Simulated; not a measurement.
# SnGeO4: the cell at several levels of theory, part 3 of 3

The system is SnGeO4 (tetragonal host), a generated structure that needn't be the ground state.

Plane waves.

**4. PBEsol: cell and atoms**

It starts from the cell of step 2.

input.yaml

```yaml
crystal:
  lattice:
    - [3.4105048555, 0.0, 0.0]
    - [0.0, 3.4105048555, 0.0]
    - [0.0, 0.0, 5.7835638819]
  atoms:
    - { symbol: Ge, position: [0.5, 0.5, 0.5] }
    - { symbol: Sn, position: [0.0, 0.0, 0.0] }
    - { symbol: O, position: [0.5, 0.0, 0.6418520161] }
    - { symbol: O, position: [0.0, 0.5, 0.8271272149] }
    - { symbol: O, position: [0.0, 0.5, 0.3581479839] }
    - { symbol: O, position: [0.5, 0.0, 0.1728727851] }
kpoints:
  mp_grid: { grid: [6, 6, 4] }
hamiltonian:
  xc: pbesol
scf:
  occupations: { method: fermi_dirac, width: 0.02 }
relax:
  f_tol: 0.005
  cell: {}
```

On the command line:

```sh
$ dft run input.yaml --threads 4 --pin off --max-ram 6451MiB --backend cpu --events-out ev --progress --plain --runs-dir out
```

The log of the run:

```text
Warning: RAYON_NUM_THREADS=4 ignored (pool sized by the plan → 4); use --threads N
Engine: dft, x86_64-unknown-linux-gnu
Pseudopotentials: kind: paw
Pseudopotential: Ge, paw, valence charge 14, recommended cutoff 420 eV (normal), Ge.paw
Pseudopotential: Sn, paw, valence charge 14, recommended cutoff 420 eV (normal), Sn.paw
Pseudopotential: O, paw, valence charge 6, recommended cutoff 420 eV (normal), O.paw
Functional definition: PBEsol
  exchange = pbesol_x
  correlation = pbesol_c
Crystal: 6 atoms, lattice volume = 67.272 Å³
Basis set: ecut = 420 eV, 1319 PW (Γ), exchange–correlation on 48×48×80 points (8 copies of the dense FFT grid, shifted against one another)
Bands: 32, of which v1, the nominal top of the filled ones, is band 26 counted from 1 (25 counted from 0)
Symmetry: 8 space group operations
Space group: P-4m2 (ITA 115), of the structure as read, at distance tolerance 4.1e-5 Å
k-points: 30 of 144 (time reversal used)
Non-local potential: Ge, projectors of the file, l = 0: 2, l = 1: 2, l = 2: 3, l = 3: 1
Non-local potential: Sn, projectors of the file, l = 0: 2, l = 1: 2, l = 2: 2, l = 3: 2
Non-local potential: O, projectors of the file, l = 0: 2, l = 1: 2, l = 2: 1
PAW form: soft (Blöchl's): semilocal exchange-correlation on the pseudo side does not see the compensation charge
PAW frozen core: Ge, regenerated for the run's functional, and the local potential with it (the file was generated under x = pbe(κ = 0.804, μ = 0.2195149727645171), c = pbe(β = 0.06672455060314922))
PAW frozen core: Sn, regenerated for the run's functional, and the local potential with it (the file was generated under x = pbe(κ = 0.804, μ = 0.2195149727645171), c = pbe(β = 0.06672455060314922))
PAW frozen core: O, regenerated for the run's functional, and the local potential with it (the file was generated under x = pbe(κ = 0.804, μ = 0.2195149727645171), c = pbe(β = 0.06672455060314922))
PAW one-centre angular grid: Ge, 590 points (default); XC on 64 Gauss nodes
PAW one-centre angular grid: Sn, 590 points (default); XC on 64 Gauss nodes
PAW one-centre angular grid: O, 110 points (default); XC on 64 Gauss nodes
Initial density: superposition of atomic densities (neutral atoms: chi_scale 0, normalization atom), corrected by the library's trained network
Initial wavefunctions: pseudopotential atomic-orbital guess
Functional: x = pbesol(κ = 0.804, μ = 0.12345679012345678), c = pbesol(β = 0.046)
SCF iter   1: F=—  HF=-12445.187769 eV  |F-HF|=—  |Δ(HF+E_count)|=         —  Δρ=1.82e-2  dr2=1.77e-1  ethr=1.77e-3  ⟨swp⟩=6.0  Hψ=4335  notcnv=0
preconditioner: auto → Resta (q_TF=auto, 2.614 Å⁻¹)  ε∞=3.8  [insulator: Δε(μ)=0.463 eV  Ē_g=19.599 eV  σ=0.020 eV  W_gap=1.00  n_scr=20 (ndim 8)  ℏωp=32.6 eV  f_vac=0.018  D(μ)=0.00/eV (n_scr^D=0)  ε∞_Penn≈3.8]
SCF iter   2: F=—  HF=-12445.138101 eV  |F-HF|=—  |Δ(HF+E_count)|=   4.97e-2  Δρ=3.05e-3  dr2=3.21e-3  ethr=3.40e-4  ⟨swp⟩=2.0  Hψ=1590  notcnv=0  defer=45
SCF iter   3: F=—  HF=-12445.137635 eV  |F-HF|=—  |Δ(HF+E_count)|=   4.65e-4  Δρ=1.42e-3  dr2=8.52e-4  ethr=6.17e-6  ⟨swp⟩=2.0  Hψ=1830  notcnv=0  defer=45
SCF iter   4: F=—  HF=-12445.137691 eV  |F-HF|=—  |Δ(HF+E_count)|=   5.60e-5  Δρ=6.26e-4  dr2=2.06e-4  ethr=1.64e-6  ⟨swp⟩=2.0  Hψ=1065  notcnv=0  defer=45
SCF iter   5: F=—  HF=-12445.137665 eV  |F-HF|=—  |Δ(HF+E_count)|=   2.61e-5  Δρ=1.43e-4  dr2=1.51e-5  ethr=3.96e-7  ⟨swp⟩=2.9  Hψ=1691  notcnv=0  defer=45
SCF iter   6: F=—  HF=-12445.137582 eV  |F-HF|=—  |Δ(HF+E_count)|=   8.36e-5  Δρ=4.08e-5  dr2=1.21e-6  ethr=2.90e-8  ⟨swp⟩=2.3  Hψ=1549  notcnv=0  defer=45
SCF iter   7: F=—  HF=-12445.137583 eV  |F-HF|=—  |Δ(HF+E_count)|=   9.66e-7  Δρ=2.58e-5  dr2=3.82e-7  ethr=2.33e-9  ⟨swp⟩=2.0  Hψ=1395  notcnv=0  defer=45
SCF iter   8: F=-12445.137583 eV  HF=-12445.137583 eV  |F-HF|=4.59e-9  |Δ(HF+E_count)|=   5.10e-8  Δρ=6.76e-6  dr2=2.55e-8  ethr=1.92e-10  ⟨swp⟩=3.5  Hψ=3803  notcnv=0
SCF 1 converged in 8 iterations: F = -12445.137583 eV  dr2 = 2.55e-8
relax step   1: F+E_penalty+E_count = -12445.13758269 eV  Δ(F+E_penalty+E_count) = +0.000e0 eV  max|allowed force component| = 6.568e-2 eV/Å  Δτ_max = 0.0000 Å  P = -6.405 GPa  Ω = 67.272 Å³  (8 SCF iters, dr2 threshold 1.00e-7 eV, accepted)
Crystal: 6 atoms, lattice volume = 64.376 Å³
Basis set: ecut = 420 eV, 1259 PW (Γ), exchange–correlation on 48×48×80 points (8 copies of the dense FFT grid, shifted against one another)
Initial density: handed on by an earlier stage of this run
Initial wavefunctions: those handed on with the density
iter 1 solved again at ethr=4.12e-5 eV; its pass at ethr=3.10e-3 eV (dr2=2.14e-2 eV) is discarded
SCF iter   1: F=—  HF=-12445.218146 eV  |F-HF|=—  |Δ(HF+E_count)|=         —  Δρ=7.33e-3  dr2=2.13e-2  ethr=4.12e-5  ⟨swp⟩=1.9  Hψ=4798  notcnv=0
preconditioner: auto → Resta (q_TF=auto, 2.633 Å⁻¹)  ε∞=3.8  [insulator: Δε(μ)=0.792 eV  Ē_g=19.991 eV  σ=0.020 eV  W_gap=1.00  n_scr=20 (ndim 8)  ℏωp=33.4 eV  f_vac=0.010  D(μ)=0.00/eV (n_scr^D=0)  ε∞_Penn≈3.8]
SCF iter   2: F=—  HF=-12445.213274 eV  |F-HF|=—  |Δ(HF+E_count)|=   4.87e-3  Δρ=3.38e-3  dr2=3.55e-3  ethr=4.09e-5  ⟨swp⟩=2.0  Hψ=1436  notcnv=0
SCF iter   3: F=—  HF=-12445.212691 eV  |F-HF|=—  |Δ(HF+E_count)|=   5.83e-4  Δρ=1.36e-3  dr2=9.28e-4  ethr=6.84e-6  ⟨swp⟩=2.9  Hψ=1694  notcnv=0
SCF iter   4: F=—  HF=-12445.212559 eV  |F-HF|=—  |Δ(HF+E_count)|=   1.31e-4  Δρ=4.45e-4  dr2=1.25e-4  ethr=1.78e-6  ⟨swp⟩=2.1  Hψ=1210  notcnv=0
SCF iter   5: F=—  HF=-12445.212452 eV  |F-HF|=—  |Δ(HF+E_count)|=   1.07e-4  Δρ=1.90e-4  dr2=1.60e-5  ethr=2.39e-7  ⟨swp⟩=2.0  Hψ=1349  notcnv=0
SCF iter   6: F=—  HF=-12445.212459 eV  |F-HF|=—  |Δ(HF+E_count)|=   6.79e-6  Δρ=5.76e-5  dr2=1.62e-6  ethr=3.07e-8  ⟨swp⟩=2.3  Hψ=1447  notcnv=0
SCF iter   7: F=-12445.212460 eV  HF=-12445.212460 eV  |F-HF|=1.81e-8  |Δ(HF+E_count)|=   8.84e-7  Δρ=1.42e-5  dr2=9.73e-8  ethr=1.15e-9  ⟨swp⟩=4.6  Hψ=3166  notcnv=0
SCF 2 converged in 7 iterations: F = -12445.212460 eV  dr2 = 9.73e-8
relax step   2: F+E_penalty+E_count = -12445.21245963 eV  Δ(F+E_penalty+E_count) = -7.488e-2 eV  max|allowed force component| = 8.152e-2 eV/Å  Δτ_max = 0.0288 Å  P = -0.110 GPa  Ω = 64.376 Å³  energy of the carried Pulay correction = +1.607e-2 eV  (7 SCF iters, dr2 threshold 6.00e-7 eV, accepted)
Crystal: 6 atoms, lattice volume = 64.049 Å³
iter 1 solved again at ethr=1.33e-6 eV; its pass at ethr=3.10e-3 eV (dr2=6.94e-4 eV) is discarded
SCF iter   1: F=—  HF=-12445.216739 eV  |F-HF|=—  |Δ(HF+E_count)|=         —  Δρ=1.52e-3  dr2=7.30e-4  ethr=1.33e-6  ⟨swp⟩=2.1  Hψ=5277  notcnv=0
preconditioner: auto → Resta (q_TF=auto, 2.635 Å⁻¹)  ε∞=3.8  [insulator: Δε(μ)=0.781 eV  Ē_g=19.990 eV  σ=0.020 eV  W_gap=1.00  n_scr=20 (ndim 8)  ℏωp=33.5 eV  f_vac=0.013  D(μ)=0.00/eV (n_scr^D=0)  ε∞_Penn≈3.8]
SCF iter   2: F=—  HF=-12445.216600 eV  |F-HF|=—  |Δ(HF+E_count)|=   1.39e-4  Δρ=7.19e-4  dr2=1.54e-4  ethr=1.33e-6  ⟨swp⟩=2.0  Hψ=1268  notcnv=0
SCF iter   3: F=—  HF=-12445.216495 eV  |F-HF|=—  |Δ(HF+E_count)|=   1.05e-4  Δρ=3.09e-4  dr2=4.16e-5  ethr=2.96e-7  ⟨swp⟩=2.5  Hψ=1439  notcnv=0
SCF iter   4: F=—  HF=-12445.216491 eV  |F-HF|=—  |Δ(HF+E_count)|=   3.71e-6  Δρ=8.85e-5  dr2=4.46e-6  ethr=7.99e-8  ⟨swp⟩=2.5  Hψ=1355  notcnv=0
SCF iter   5: F=—  HF=-12445.216491 eV  |F-HF|=—  |Δ(HF+E_count)|=   1.91e-7  Δρ=3.85e-5  dr2=6.08e-7  ethr=8.59e-9  ⟨swp⟩=2.1  Hψ=1321  notcnv=0
SCF iter   6: F=-12445.216491 eV  HF=-12445.216491 eV  |F-HF|=7.89e-9  |Δ(HF+E_count)|=   2.30e-7  Δρ=8.11e-6  dr2=3.32e-8  ethr=1.15e-9  ⟨swp⟩=4.2  Hψ=2995  notcnv=0
SCF 3 converged in 6 iterations: F = -12445.216491 eV  dr2 = 3.32e-8
relax step   3: F+E_penalty+E_count = -12445.21649129 eV  Δ(F+E_penalty+E_count) = -4.032e-3 eV  max|allowed force component| = 4.923e-2 eV/Å  Δτ_max = 0.0055 Å  P = +0.315 GPa  Ω = 64.049 Å³  energy of the carried Pulay correction = +1.793e-2 eV  (6 SCF iters, dr2 threshold 6.00e-7 eV, accepted)
Crystal: 6 atoms, lattice volume = 64.104 Å³
iter 1 solved again at ethr=1.10e-7 eV; its pass at ethr=3.10e-3 eV (dr2=5.71e-5 eV) is discarded
SCF iter   1: F=—  HF=-12445.216510 eV  |F-HF|=—  |Δ(HF+E_count)|=         —  Δρ=3.87e-4  dr2=5.75e-5  ethr=1.10e-7  ⟨swp⟩=2.0  Hψ=4490  notcnv=0
preconditioner: auto → Resta (q_TF=auto, 2.635 Å⁻¹)  ε∞=3.8  [insulator: Δε(μ)=0.767 eV  Ē_g=19.976 eV  σ=0.020 eV  W_gap=1.00  n_scr=20 (ndim 8)  ℏωp=33.4 eV  f_vac=0.014  D(μ)=0.00/eV (n_scr^D=0)  ε∞_Penn≈3.8]
SCF iter   2: F=—  HF=-12445.216409 eV  |F-HF|=—  |Δ(HF+E_count)|=   1.01e-4  Δρ=1.26e-4  dr2=4.84e-6  ethr=1.10e-7  ⟨swp⟩=2.0  Hψ=1383  notcnv=0
SCF iter   3: F=—  HF=-12445.216409 eV  |F-HF|=—  |Δ(HF+E_count)|=   3.93e-7  Δρ=6.50e-5  dr2=1.50e-6  ethr=8.57e-10  ⟨swp⟩=4.7  Hψ=3226  notcnv=0
SCF iter   4: F=-12445.216408 eV  HF=-12445.216409 eV  |F-HF|=2.08e-7  |Δ(HF+E_count)|=   1.12e-7  Δρ=2.03e-5  dr2=2.15e-7  ethr=8.57e-10  ⟨swp⟩=3.2  Hψ=3662  notcnv=0
SCF 4 converged in 4 iterations: F = -12445.216408 eV  dr2 = 2.15e-7
relax step   4: F+E_penalty+E_count = -12445.21640842 eV  Δ(F+E_penalty+E_count) = +8.286e-5 eV  max|allowed force component| = 1.821e-2 eV/Å  Δτ_max = 0.0018 Å  P = +0.109 GPa  Ω = 64.104 Å³  energy of the carried Pulay correction = +1.762e-2 eV  (4 SCF iters, dr2 threshold 4.46e-7 eV, accepted)
Crystal: 6 atoms, lattice volume = 64.099 Å³
Basis set: ecut = 420 eV, 1263 PW (Γ), exchange–correlation on 48×48×80 points (8 copies of the dense FFT grid, shifted against one another)
iter 1 solved again at ethr=5.45e-8 eV; its pass at ethr=3.10e-3 eV (dr2=2.83e-5 eV) is discarded
SCF iter   1: F=—  HF=-12445.216588 eV  |F-HF|=—  |Δ(HF+E_count)|=         —  Δρ=3.20e-4  dr2=2.94e-5  ethr=5.45e-8  ⟨swp⟩=2.0  Hψ=4501  notcnv=0
preconditioner: auto → Resta (q_TF=auto, 2.635 Å⁻¹)  ε∞=3.8  [insulator: Δε(μ)=0.761 eV  Ē_g=19.973 eV  σ=0.020 eV  W_gap=1.00  n_scr=20 (ndim 8)  ℏωp=33.4 eV  f_vac=0.014  D(μ)=0.00/eV (n_scr^D=0)  ε∞_Penn≈3.8]
SCF iter   2: F=—  HF=-12445.216495 eV  |F-HF|=—  |Δ(HF+E_count)|=   9.30e-5  Δρ=1.38e-4  dr2=4.84e-6  ethr=5.45e-8  ⟨swp⟩=2.0  Hψ=1342  notcnv=0
SCF iter   3: F=—  HF=-12445.216494 eV  |F-HF|=—  |Δ(HF+E_count)|=   6.77e-7  Δρ=6.30e-5  dr2=1.27e-6  ethr=9.30e-9  ⟨swp⟩=1.3  Hψ=1074  notcnv=0
SCF iter   4: F=—  HF=-12445.216494 eV  |F-HF|=—  |Δ(HF+E_count)|=   2.06e-7  Δρ=1.99e-5  dr2=1.99e-7  ethr=2.44e-9  ⟨swp⟩=2.0  Hψ=1317  notcnv=0
SCF iter   5: F=-12445.216494 eV  HF=-12445.216494 eV  |F-HF|=2.56e-9  |Δ(HF+E_count)|=   4.86e-8  Δρ=5.75e-6  dr2=9.40e-9  ethr=8.48e-11  ⟨swp⟩=5.0  Hψ=3385  notcnv=0
SCF 5 converged in 5 iterations: F = -12445.216494 eV  dr2 = 9.40e-9
relax step   5: F+E_penalty+E_count = -12445.21649409 eV  Δ(F+E_penalty+E_count) = -8.567e-5 eV  max|allowed force component| = 2.583e-3 eV/Å  Δτ_max = 0.0019 Å  P = +0.016 GPa  Ω = 64.099 Å³  energy of the carried Pulay correction = +1.765e-2 eV  (5 SCF iters, dr2 threshold 4.41e-8 eV, accepted)
Initial wavefunctions: pseudopotential atomic-orbital guess (no wavefunctions were taken with the density)
iter 1 solved again at ethr=6.53e-8 eV; its pass at ethr=3.10e-3 eV (dr2=3.39e-5 eV) is discarded
SCF iter   1: F=—  HF=-12445.203183 eV  |F-HF|=—  |Δ(HF+E_count)|=         —  Δρ=4.08e-4  dr2=1.45e-5  ethr=6.53e-8  ⟨swp⟩=3.0  Hψ=6671  notcnv=0
preconditioner: auto → Resta (q_TF=auto, 2.635 Å⁻¹)  ε∞=3.8  [insulator: Δε(μ)=0.763 eV  Ē_g=19.973 eV  σ=0.020 eV  W_gap=1.00  n_scr=20 (ndim 8)  ℏωp=33.4 eV  f_vac=0.013  D(μ)=0.00/eV (n_scr^D=0)  ε∞_Penn≈3.8]
SCF iter   2: F=—  HF=-12445.203109 eV  |F-HF|=—  |Δ(HF+E_count)|=   7.43e-5  Δρ=1.98e-4  dr2=4.06e-6  ethr=2.79e-8  ⟨swp⟩=2.0  Hψ=1407  notcnv=0
SCF iter   3: F=—  HF=-12445.203116 eV  |F-HF|=—  |Δ(HF+E_count)|=   6.69e-6  Δρ=6.01e-5  dr2=3.30e-7  ethr=7.80e-9  ⟨swp⟩=2.5  Hψ=1388  notcnv=0
SCF iter   4: F=—  HF=-12445.203116 eV  |F-HF|=—  |Δ(HF+E_count)|=   4.09e-7  Δρ=4.35e-6  dr2=5.60e-9  ethr=6.34e-10  ⟨swp⟩=2.0  Hψ=1740  notcnv=0
SCF iter   5: F=—  HF=-12445.203116 eV  |F-HF|=—  |Δ(HF+E_count)|=  2.98e-10  Δρ=1.68e-6  dr2=1.14e-9  ethr=1.08e-11  ⟨swp⟩=2.1  Hψ=1672  notcnv=0
SCF iter   6: F=—  HF=-12445.203116 eV  |F-HF|=—  |Δ(HF+E_count)|=  2.40e-10  Δρ=6.93e-7  dr2=2.53e-10  ethr=2.20e-12  ⟨swp⟩=2.0  Hψ=1740  notcnv=0
SCF iter   7: F=-12445.203116 eV  HF=-12445.203116 eV  |F-HF|=3.64e-12  |Δ(HF+E_count)|=  2.91e-11  Δρ=2.21e-7  dr2=3.18e-11  ethr=1.00e-12  ⟨swp⟩=5.0  Hψ=3343  notcnv=0
SCF 6 converged in 7 iterations: F = -12445.203116 eV  dr2 = 3.18e-11
relax step   6: F+E_penalty+E_count = -12445.20311619 eV  Δ(F+E_penalty+E_count) = +1.338e-2 eV  max|allowed force component| = 4.148e-3 eV/Å  Δτ_max = 0.0000 Å  P = -0.340 GPa  Ω = 64.099 Å³  stress off target by 5.01e-1 GPa  SCF on the basis re-selected at this cell (its energy is not comparable with the rows above)  (7 SCF iters)
basis re-selected at this cell: Δ(F+E_penalty+E_count) = +1.338e-2 eV, ΔP = -0.356 GPa vs the last step (what re-selecting the basis moved, of the pressure what is left beyond the Pulay correction that the steps carried, after the strain that the cell walked since its last selection, with what the two solves' SCF thresholds leave and, on support functions, any second-order correction that the steps lacked; it is no measure of the basis error at this ecutwfc). This SCF's stress stands 5.01e-1 GPa from its target on what of the cell is left free (relax.cell.stress_tol is 5.00e-2 GPa) and its largest allowed force component is 4.15e-3 eV/Å (relax.f_tol is 5.00e-3 eV/Å): not within both, so this SCF does not close the relaxation
Crystal: 6 atoms, lattice volume = 63.888 Å³
iter 1 solved again at ethr=3.46e-7 eV; its pass at ethr=3.10e-3 eV (dr2=1.80e-4 eV) is discarded
SCF iter   1: F=—  HF=-12445.204769 eV  |F-HF|=—  |Δ(HF+E_count)|=         —  Δρ=8.15e-4  dr2=1.81e-4  ethr=3.46e-7  ⟨swp⟩=2.5  Hψ=4703  notcnv=0
preconditioner: auto → Resta (q_TF=auto, 2.636 Å⁻¹)  ε∞=3.8  [insulator: Δε(μ)=0.765 eV  Ē_g=19.994 eV  σ=0.020 eV  W_gap=1.00  n_scr=20 (ndim 8)  ℏωp=33.5 eV  f_vac=0.013  D(μ)=0.00/eV (n_scr^D=0)  ε∞_Penn≈3.8]
SCF iter   2: F=—  HF=-12445.204654 eV  |F-HF|=—  |Δ(HF+E_count)|=   1.15e-4  Δρ=4.24e-4  dr2=4.90e-5  ethr=3.46e-7  ⟨swp⟩=2.2  Hψ=1187  notcnv=0
SCF iter   3: F=—  HF=-12445.204647 eV  |F-HF|=—  |Δ(HF+E_count)|=   6.70e-6  Δρ=1.84e-4  dr2=1.79e-5  ethr=9.43e-8  ⟨swp⟩=2.2  Hψ=1274  notcnv=0
SCF iter   4: F=—  HF=-12445.204644 eV  |F-HF|=—  |Δ(HF+E_count)|=   3.52e-6  Δρ=3.64e-5  dr2=7.18e-7  ethr=3.43e-8  ⟨swp⟩=2.0  Hψ=1226  notcnv=0
SCF iter   5: F=-12445.204644 eV  HF=-12445.204644 eV  |F-HF|=6.93e-9  |Δ(HF+E_count)|=   1.62e-7  Δρ=1.86e-5  dr2=1.53e-7  ethr=1.15e-9  ⟨swp⟩=4.5  Hψ=3003  notcnv=0
SCF 7 converged in 5 iterations: F = -12445.204644 eV  dr2 = 1.53e-7
relax step   7: F+E_penalty+E_count = -12445.20464372 eV  Δ(F+E_penalty+E_count) = -1.528e-3 eV  max|allowed force component| = 9.271e-4 eV/Å  Δτ_max = 0.0041 Å  P = +0.011 GPa  Ω = 63.888 Å³  energy of the carried Pulay correction = +1.169e-3 eV  (5 SCF iters, dr2 threshold 6.00e-7 eV, accepted)
iter 1 solved again at ethr=3.60e-8 eV; its pass at ethr=3.10e-3 eV (dr2=1.87e-5 eV) is discarded
SCF iter   1: F=—  HF=-12445.203564 eV  |F-HF|=—  |Δ(HF+E_count)|=         —  Δρ=4.49e-5  dr2=3.43e-7  ethr=3.60e-8  ⟨swp⟩=3.0  Hψ=6722  notcnv=0
preconditioner: auto → Resta (q_TF=auto, 2.636 Å⁻¹)  ε∞=3.8  [insulator: Δε(μ)=0.767 eV  Ē_g=19.992 eV  σ=0.020 eV  W_gap=1.00  n_scr=20 (ndim 8)  ℏωp=33.5 eV  f_vac=0.014  D(μ)=0.00/eV (n_scr^D=0)  ε∞_Penn≈3.8]
SCF iter   2: F=—  HF=-12445.203481 eV  |F-HF|=—  |Δ(HF+E_count)|=   8.26e-5  Δρ=1.99e-5  dr2=7.49e-8  ethr=6.59e-10  ⟨swp⟩=2.0  Hψ=1440  notcnv=0
SCF iter   3: F=—  HF=-12445.203481 eV  |F-HF|=—  |Δ(HF+E_count)|=   7.36e-8  Δρ=8.90e-6  dr2=2.13e-8  ethr=1.44e-10  ⟨swp⟩=1.4  Hψ=1019  notcnv=0
SCF iter   4: F=—  HF=-12445.203481 eV  |F-HF|=—  |Δ(HF+E_count)|=   2.44e-8  Δρ=2.46e-6  dr2=3.35e-9  ethr=4.09e-11  ⟨swp⟩=2.0  Hψ=1276  notcnv=0
SCF iter   5: F=—  HF=-12445.203481 eV  |F-HF|=—  |Δ(HF+E_count)|=  2.60e-10  Δρ=1.29e-6  dr2=8.81e-10  ethr=6.44e-12  ⟨swp⟩=2.1  Hψ=1399  notcnv=0
SCF iter   6: F=—  HF=-12445.203481 eV  |F-HF|=—  |Δ(HF+E_count)|=  1.55e-10  Δρ=4.76e-7  dr2=1.21e-10  ethr=1.70e-12  ⟨swp⟩=2.2  Hψ=1200  notcnv=0
SCF iter   7: F=-12445.203481 eV  HF=-12445.203481 eV  |F-HF|=0.00e0  |Δ(HF+E_count)|=  2.91e-11  Δρ=1.04e-7  dr2=5.55e-12  ethr=1.00e-12  ⟨swp⟩=4.9  Hψ=3190  notcnv=0
SCF 8 converged in 7 iterations: F = -12445.203481 eV  dr2 = 5.55e-12
relax step   8: F+E_penalty+E_count = -12445.20348113 eV  Δ(F+E_penalty+E_count) = +1.163e-3 eV  max|allowed force component| = 8.450e-4 eV/Å  Δτ_max = 0.0000 Å  P = -0.007 GPa  Ω = 63.888 Å³  stress off target by 4.05e-2 GPa  SCF on the basis re-selected at this cell (its energy is not comparable with the rows above)  (7 SCF iters)
basis re-selected at this cell: Δ(F+E_penalty+E_count) = +1.163e-3 eV, ΔP = -0.019 GPa vs the last step (what re-selecting the basis moved, of the pressure what is left beyond the Pulay correction that the steps carried, after the strain that the cell walked since its last selection, with what the two solves' SCF thresholds leave and, on support functions, any second-order correction that the steps lacked; it is no measure of the basis error at this ecutwfc). This SCF's stress stands 4.05e-2 GPa from its target on what of the cell is left free (relax.cell.stress_tol is 5.00e-2 GPa) and its largest allowed force component is 8.45e-4 eV/Å (relax.f_tol is 5.00e-3 eV/Å): within both
SCF converged after 7 iterations
Free energy (F): -12445.203481 eV
Harris-Foulkes:  -12445.203481 eV  (|F-HF|=0.00e0)
Internal energy: -12445.203481 eV  (E = F + TS)
E sigma→0 (E₀):  -12445.203481 eV
Fermi energy:    10.087402 eV
--- Per-component energies (eV) ---
  E_band       = -150.592795
  E_kinetic    = 1001.432563
  E_local      = -4012.510920  (includes V_loc(G=0)·N_el)
  E_nonlocal   = 591.336531
  E_hartree    = 1818.818363
  E_xc         = -741.761564
  E_vxc        = -531.890848  (∫ρ·V_xc dr)
  E_paw        = -6670.004101  (= ΣΔE_a)
  E_vpaw       = -836.606539  (= ΣTr[D̂ρ^β])
  E_aug_tail   = 0.009772  (compensation charges beyond the density's cutoff)
  E_ewald      = -4433.868053
  E_core_change = 1.343928  (= ΣΔE_core)
  E_smearing   = -0.000000  (= −TS)
  E_closure    = 0.000000  (closes the sum)
  Σ components = -12445.203481   (vs F -12445.203481, Δ=0.00e0)
--- Forces (eV/Å), atoms counted from 1 ---
  atom   1  Ge     0.00000000     0.00000000     0.00000000
  atom   2  Sn    -0.00000000    -0.00000000    -0.00000000
  atom   3  O     -0.00000000    -0.00000000    -0.00048405
  atom   4  O     -0.00000000    -0.00000000    -0.00084501
  atom   5  O     -0.00000000    -0.00000000     0.00048405
  atom   6  O     -0.00000000    -0.00000000     0.00084501
  max |Σ_I F_I| component: 5.52e-17 eV/Å
--- Stress (GPa, compression-positive) ---
        0.009483      -0.000000      -0.000000
       -0.000000       0.009483      -0.000000
       -0.000000      -0.000000      -0.040482
  P = ⅓ Tr σ = -0.0072 GPa (-0.072 kbar)
--- Relaxed structure (6 steps of the walk, 6 accepted, 2 SCFs on fresh bases) ---
  F+E_penalty+E_count = -12445.20348113 eV   max|allowed force component| = 8.450e-4 eV/Å   (the final SCF, on the basis selected at the relaxed cell)
  cell:  # Å, volume = 63.8877 Å³
    - [3.385582232011472, 3.2300669669864554e-34, -4.2798387312570536e-33]
    - [3.2300669669864554e-34, 3.385582232011472, 0.0]
    - [-7.257787851126258e-33, 0.0, 5.573786843275726]
  atoms:
    - { symbol: Ge, position: [0.5, 0.5, 0.5] }
    - { symbol: Sn, position: [3.132349347940387e-34, 4.919220651945516e-134, 6.588873714519077e-83] }
    - { symbol: O, position: [0.5, 5.345529420184391e-51, 0.6478851189458261] }
    - { symbol: O, position: [-1.685292184384828e-34, 0.5, 0.8211561690329938] }
    - { symbol: O, position: [8.735284097073188e-35, 0.5, 0.3521148810541737] }
    - { symbol: O, position: [0.5, 5.345529420184391e-51, 0.17884383096700596] }
```

Run time: 8.8 s. Hardware: 4 threads of AMD EPYC 7R43 (Zen 3), shared host; peak memory 0.44 GiB.

Ionic steps:

```csv
step,energy change (meV/atom),largest force (eV/Å),pressure (GPa),volume (Å³/atom)
1,0.0,0.0657,-6.41,11.212
2,-12.5,0.0815,-0.11,10.729
3,-13.2,0.0492,0.32,10.675
4,-13.1,0.0182,0.11,10.684
5,-13.2,0.0026,0.02,10.683
6,-10.9,0.0041,-0.34,10.683
7,-11.2,0.0009,0.01,10.648
8,-11.0,0.0008,-0.01,10.648
```

Steps 6, 8 solve the same cell on a plane-wave basis chosen anew, so the energy can jump there without a move.

The table lists every geometry solved, with passes on a fresh basis, whose energies don't compare exactly with the rows above.

```
                       before   after   change
                a (Å)   3.411   3.386  -0.73 %
                c (Å)   5.784   5.574  -3.63 %
     volume (Å³/atom)  11.212  10.648  -5.03 %
shortest distance (Å)   1.892   1.883  -0.50 %
          space group   P-4m2   P-4m2     same
```

**5. Results**

This closing draws on all 3 parts.

| level | a (Å) | c (Å) | volume (Å³/atom) | space group | SCF geometries |
| --- | --- | --- | --- | --- | --- |
| PBE | 3.411 | 5.784 | 11.212 | P-4m2 | 22 |
| r2SCAN | 3.368 | 5.679 | 10.737 | P-4m2 | 6 |
| PBEsol | 3.386 | 5.574 | 10.648 | P-4m2 | 8 |

**Reading.** The first relaxation changed the volume by +52.9 % from the start. The volume runs from PBEsol (least) to PBE (most), a spread of 5.3 %, or 1.7 % in length if all axes shared it alike. The meshes differ: PBE 8×8×6, r2SCAN 6×6×4, PBEsol 6×6×4.
